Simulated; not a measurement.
# Lu2N: from a guess to a relaxed structure

Where does this trial cell of Lu2N go when cell and atoms are let free?

Computed with an electronic-structure code (DFT PBE, scalar-relativistic, plane waves, PAW, unless a step's input says otherwise).

## (1) Starting point

Symmetry: Fm-3m, No. 225, cubic system. Conventional cell: a = 6.378 Å, b = 6.378 Å, c = 6.378 Å, α = 90.00°, β = 90.00°, γ = 90.00°. Lu (site symmetry -43m) is surrounded by 4 N at 2.76 Å. N (site symmetry m-3m) is surrounded by 8 Lu at 2.76 Å.

Structure file:

```
Lu N
1.0
     0.00000    3.18876    3.18876
     3.18876    0.00000    3.18876
     3.18876    3.18876    0.00000
Lu N
2 1
Direct
  0.25000 0.25000 0.25000
  0.75000 0.75000 0.75000
  0.50000 0.50000 0.50000
```

The cell is invented: random cell by space group and Wyckoff sites (Fm-3m, No. 225). The dimensions are guesses.

## (2) A first look at the guess

Input file input.yaml:

```yaml
crystal:
  lattice:
    - [0.0, 3.18875685, 3.18875685]
    - [3.18875685, 0.0, 3.18875685]
    - [3.18875685, 3.18875685, 0.0]
  atoms:
    - { symbol: Lu, position: [0.25, 0.25, 0.25] }
    - { symbol: Lu, position: [0.75, 0.75, 0.75] }
    - { symbol: "N", position: [0.5, 0.5, 0.5] }
basis:
  ecutwfc: 420
kpoints:
  mp_grid: { grid: [6, 6, 6] }
hamiltonian:
  xc: pbe
scf:
  occupations: { method: gaussian, width: 0.1 }
  lower_state_search: "off"
output:
  forces: true
  stress: true
  eigenvalues: true
```

Launch:

```
dft run input.yaml --threads 1 --pin off --max-ram 2048MiB --backend cpu --events-out ev --progress --plain --runs-dir out
```

Log, shortened:

```text
Warning: RAYON_NUM_THREADS=1 ignored (pool sized by the plan → 1); use --threads N
[...]
Pseudopotentials: kind: paw
Pseudopotential: Lu, paw, valence charge 25, recommended cutoff 420 eV (normal), Lu.paw
Pseudopotential: N, paw, valence charge 5, recommended cutoff 420 eV (normal), N.paw
Functional definition: PBE
[...]
Crystal: 3 atoms, lattice volume = 64.848 Å³
Basis set: ecut = 420 eV, 1243 PW (Γ), exchange–correlation on 64×64×64 points (8 copies of the dense FFT grid, shifted against one another)
Bands: 33, of which v1, the nominal top of the filled ones, is band 28 counted from 1 (27 counted from 0)
Symmetry: 48 space group operations
Space group: Fm-3m (ITA 225), of the structure as read, at distance tolerance 4.0e-5 Å
[...]
SCF iter   8: F=-29848.573432 eV  HF=-29848.573432 eV  |F-HF|=4.30e-8  |Δ(HF+E_count)|=   9.03e-8  Δρ=6.08e-6  dr2=4.17e-8  ethr=1.82e-10  ⟨swp⟩=9.7  Hψ=3236  notcnv=0
[...]
SCF converged after 8 iterations
Free energy (F): -29848.573432 eV
[...]
E sigma→0 (E₀):  -29848.564938 eV
Entropy (-TS):   -0.016988 eV (-5.663 meV/atom)
Fermi energy:    13.588375 eV
[...]
--- Forces (eV/Å), atoms counted from 1 ---
  atom   1  Lu    -0.00000000    -0.00000000     0.00000000
  atom   2  Lu    -0.00000000    -0.00000000     0.00000000
  atom   3  N      0.00000000    -0.00000000     0.00000000
[...]
--- Stress (GPa, compression-positive) ---
      -13.835831      -0.000000       0.000000
        0.000000     -13.835831      -0.000000
       -0.000000       0.000000     -13.835831
  P = ⅓ Tr σ = -13.8358 GPa (-138.358 kbar)
--- Band table (eV; the first three rows and the last of 16) ---
[...]
```

Run time: 2.3 s. Hardware: 1 thread of Arm Neoverse V2, shared host; peak memory 0.33 GiB.

The probe gives pressure -13.8 GPa, largest force 0.00 eV/Å, gap on this mesh none (metal). A guess like this is first relaxed loosely on the coarse mesh.

(Part 1 of 3 ends here.)
